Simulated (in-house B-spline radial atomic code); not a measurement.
# Ag³⁷⁺: excited configurations

Wanted: excitation energies of Ag³⁷⁺ as differences of total energies (ΔSCF).

Program: in-house B-spline radial atomic code version 1. Level of theory: Dirac-Hartree-Fock, average of configuration, Fermi nucleus, basis-set limit. These are calculated values, not measurements, unless marked.

## 1. Starting point

- element: silver (Z = 47)
- charge: +37
- electrons: 10
- configuration: [He] 2s2 2p6
- Hamiltonian: Dirac-Coulomb
- nucleus: Fermi, rms radius 4.545 fm

The outer shells:

[He] 2s2 2p6
```
[He] core
2s [↑↓]
2p [↑↓][↑↓][↑↓]
```

Settings, as recorded:

```ini
Z = 47
electrons = 10.0
configuration = [He] 2s2 2p6
hamiltonian = dirac
method = hf
spin_polarised = False
nucleus = fermi
rms_radius = 4.5454
mass_number = 107
atomic_mass = 106.905091509
speed_of_light = 137.035999084
```

From the earlier run of the reference: total energy -4128.095158 hartree. Levels, eight at most:

```csv
orbital,occupation,energy (eV),<r> (bohr)
1s1/2,2,-27952.5,0.03107
2s1/2,2,-5998.00,0.1316
2p1/2,2,-5743.22,0.1116
2p3/2,4,-5559.45,0.1163
```

## 2. Run with [He] 2s1 2p6 6d1

Settings: those of step 1 with these lines changed.

```diff
@@ -2,3 +2,3 @@
 electrons = 10.0
-configuration = [He] 2s2 2p6
+configuration = [He] 2s1 2p6 6d1
 hamiltonian = dirac
```

Main fields of the result record, rounded:

```text
status: converged
iterations: 7
energy [hartree]: {"total": -3928.11162364, "kinetic": 4137.4828484, "nuclear": -8405.64621928, "coulomb": 408.044955699, "exact_exchange": -67.9932084685}
breit [hartree]: {"gaunt": 3.066176, "retardation": -0.2734803, "frequency_dependence": -0.02808957}
qed [hartree]: {"self_energy": 2.479057, "uehling": -0.3106913, "wichmann_kroll": 0.005747871}
recoil [hartree]: 0.01538376
total_with_corrections [hartree]: -3923.15752006
orbitals [hartree, bohr; first row names the columns]:
  - ["name", "occ", "eps", "<r>"]
  - ["1s1/2", 2.0, -1034.9257, 0.031072]
  - ["2s1/2", 1.0, -226.12267, 0.13074]
  - ["2p1/2", 2.0, -216.53626, 0.11076]
  - ["2p3/2", 4.0, -209.6641, 0.11543]
  - ["6d3/2", 0.4, -20.388194, 1.3181]
  - ["6d5/2", 0.6, -20.335951, 1.3218]
sum_r [bohr^k]: {"-1": 178.8456, "1": 2.196423, "2": 2.084959}
energy_minus_base [hartree]: 199.983534
energy_minus_base_with_corrections [hartree]: 199.675839
```

It took 0.63 s on 1 thread, shared host.

energy_minus_base is the energy less that of the reference run.

## 3. [He] 2s2 2p5 4p1

Settings: those of step 2 with these lines changed.

```diff
@@ -2,3 +2,3 @@
 electrons = 10.0
-configuration = [He] 2s1 2p6 6d1
+configuration = [He] 2s2 2p5 4p1
 hamiltonian = dirac
```

From the record:

```text
status: converged
iterations: 7
energy [hartree]: {"total": -3969.45728948, "kinetic": 4191.1132863, "nuclear": -8504.37878619, "coulomb": 412.545776671, "exact_exchange": -68.7375662561}
breit [hartree]: {"gaunt": 3.006154, "retardation": -0.2521416, "frequency_dependence": -0.02297395}
qed [hartree]: {"self_energy": 2.619856, "uehling": -0.3279047, "wichmann_kroll": 0.006062592}
recoil [hartree]: 0.01629122
total_with_corrections [hartree]: -3964.41194608
orbitals [hartree, bohr; first row names the columns]:
  - ["name", "occ", "eps", "<r>"]
  - ["1s1/2", 2.0, -1034.7444, 0.031049]
  - ["2s1/2", 2.0, -224.68032, 0.13078]
  - ["2p1/2", 1.6667, -216.37475, 0.11061]
  - ["2p3/2", 3.3333, -209.51161, 0.11524]
  - ["4p1/2", 0.33333, -48.279129, 0.56454]
  - ["4p3/2", 0.66667, -47.565018, 0.57349]
sum_r [bohr^k]: {"-1": 180.9464, "1": 1.46265, "2": 0.4905844}
energy_minus_base [hartree]: 158.637868
energy_minus_base_with_corrections [hartree]: 158.421413
```

Wall time 0.44 s (1 thread, shared host).

## 4. [He] 2s2 2p5 4f1

Settings: those of step 3 with these lines changed.

```diff
@@ -2,3 +2,3 @@
 electrons = 10.0
-configuration = [He] 2s2 2p5 4p1
+configuration = [He] 2s2 2p5 4f1
 hamiltonian = dirac
```

From the record:

```text
status: converged
iterations: 7
energy [hartree]: {"total": -3966.93570807, "kinetic": 4187.63181015, "nuclear": -8499.5100132, "coulomb": 413.47674443, "exact_exchange": -68.5342494535}
breit [hartree]: {"gaunt": 2.979688, "retardation": -0.2470097, "frequency_dependence": -0.02254471}
qed [hartree]: {"self_energy": 2.619297, "uehling": -0.3279425, "wichmann_kroll": 0.006063154}
recoil [hartree]: 0.01637723
total_with_corrections [hartree]: -3961.91177987
orbitals [hartree, bohr; first row names the columns]:
  - ["name", "occ", "eps", "<r>"]
  - ["1s1/2", 2.0, -1034.7924, 0.031047]
  - ["2s1/2", 2.0, -224.4854, 0.13072]
  - ["2p1/2", 1.6667, -216.21289, 0.11056]
  - ["2p3/2", 3.3333, -209.3405, 0.11519]
  - ["4f5/2", 0.42857, -45.323026, 0.46987]
  - ["4f7/2", 0.57143, -45.249518, 0.47113]
sum_r [bohr^k]: {"-1": 180.8428, "1": 1.362368, "2": 0.3675091}
energy_minus_base [hartree]: 161.15945
energy_minus_base_with_corrections [hartree]: 160.921579
```

Wall time 0.63 s (1 thread, shared host).

## 5. Configuration [He] 2s2 2p5 3d1

Settings: those of step 4 with these lines changed.

```diff
@@ -2,3 +2,3 @@
 electrons = 10.0
-configuration = [He] 2s2 2p5 4f1
+configuration = [He] 2s2 2p5 3d1
 hamiltonian = dirac
```

From the record:

```text
status: converged
iterations: 7
energy [hartree]: {"total": -4004.06833507, "kinetic": 4225.10918415, "nuclear": -8590.07282819, "coulomb": 430.157941676, "exact_exchange": -69.2626327006}
breit [hartree]: {"gaunt": 3.006366, "retardation": -0.2535611, "frequency_dependence": -0.02253532}
qed [hartree]: {"self_energy": 2.618636, "uehling": -0.3278376, "wichmann_kroll": 0.006061217}
recoil [hartree]: 0.01628901
total_with_corrections [hartree]: -3999.02491673
orbitals [hartree, bohr; first row names the columns]:
  - ["name", "occ", "eps", "<r>"]
  - ["1s1/2", 2.0, -1032.8463, 0.031047]
  - ["2s1/2", 2.0, -222.80119, 0.13092]
  - ["2p1/2", 1.6667, -214.46133, 0.11075]
  - ["2p3/2", 3.3333, -207.60714, 0.11541]
  - ["3d3/2", 0.4, -82.664172, 0.26394]
  - ["3d5/2", 0.6, -82.255026, 0.26602]
sum_r [bohr^k]: {"-1": 182.7697, "1": 1.158388, "2": 0.2024677}
energy_minus_base [hartree]: 124.026823
energy_minus_base_with_corrections [hartree]: 123.808443
```

Wall time 0.55 s (1 thread, shared host).

## 6. Run with [He] 2s2 2p5 5s1

Settings: those of step 5 with these lines changed.

```diff
@@ -2,3 +2,3 @@
 electrons = 10.0
-configuration = [He] 2s2 2p5 3d1
+configuration = [He] 2s2 2p5 5s1
 hamiltonian = dirac
```

From the record:

```text
status: converged
iterations: 7
energy [hartree]: {"total": -3952.720887, "kinetic": 4174.45008012, "nuclear": -8463.54116711, "coulomb": 405.006224076, "exact_exchange": -68.6360240856}
breit [hartree]: {"gaunt": 2.98854, "retardation": -0.2480797, "frequency_dependence": -0.02249384}
qed [hartree]: {"self_energy": 2.627014, "uehling": -0.3288217, "wichmann_kroll": 0.006079245}
recoil [hartree]: 0.01630026
total_with_corrections [hartree]: -3947.68234838
orbitals [hartree, bohr; first row names the columns]:
  - ["name", "occ", "eps", "<r>"]
  - ["1s1/2", 2.0, -1035.6756, 0.031048]
  - ["2s1/2", 2.0, -225.47528, 0.13072]
  - ["2p1/2", 1.6667, -217.176, 0.11057]
  - ["2p3/2", 3.3333, -210.30681, 0.11521]
  - ["5s1/2", 1.0, -31.066238, 0.91751]
sum_r [bohr^k]: {"-1": 180.0775, "1": 1.809357, "2": 1.064427}
energy_minus_base [hartree]: 175.374271
energy_minus_base_with_corrections [hartree]: 175.151011
```

Wall time 0.41 s (1 thread, shared host).

## 7. Energies above the reference

| net move | configuration | energy above the reference (eV) | with Breit, QED, recoil (eV) | largest <r> (bohr) |
| --- | --- | --- | --- | --- |
| 2p → 3d | [He] 2s2 2p5 3d1 | 3374.94 | 3369.00 | 0.266 |
| 2p → 4p | [He] 2s2 2p5 4p1 | 4316.76 | 4310.87 | 0.573 |
| 2p → 4f | [He] 2s2 2p5 4f1 | 4385.37 | 4378.90 | 0.471 |
| 2p → 5s | [He] 2s2 2p5 5s1 | 4772.18 | 4766.10 | 0.918 |
| 2s → 6d | [He] 2s1 2p6 6d1 | 5441.83 | 5433.46 | 1.32 |

Quantum defects of the promoted electron, δ = n − ζ/√(−2ε) with ζ = 38 and ε its orbital energy in hartree:

| promotion | δ |
| --- | --- |
| 2p → 3d | 0.040 |
| 2p → 4p | 0.114 |
| 2p → 4f | 0.007 |
| 2p → 5s | 0.179 |
| 2s → 6d | 0.045 |

**Reading.** At the bottom stands 2p → 3d (3374.94 eV), at the top 2s → 6d (5441.83 eV). Two partly filled shells share a symmetry and can mix in the average, which may lower the energy, for: 2p → 4p. These are averages over configurations, without correlation, not spectroscopic levels.
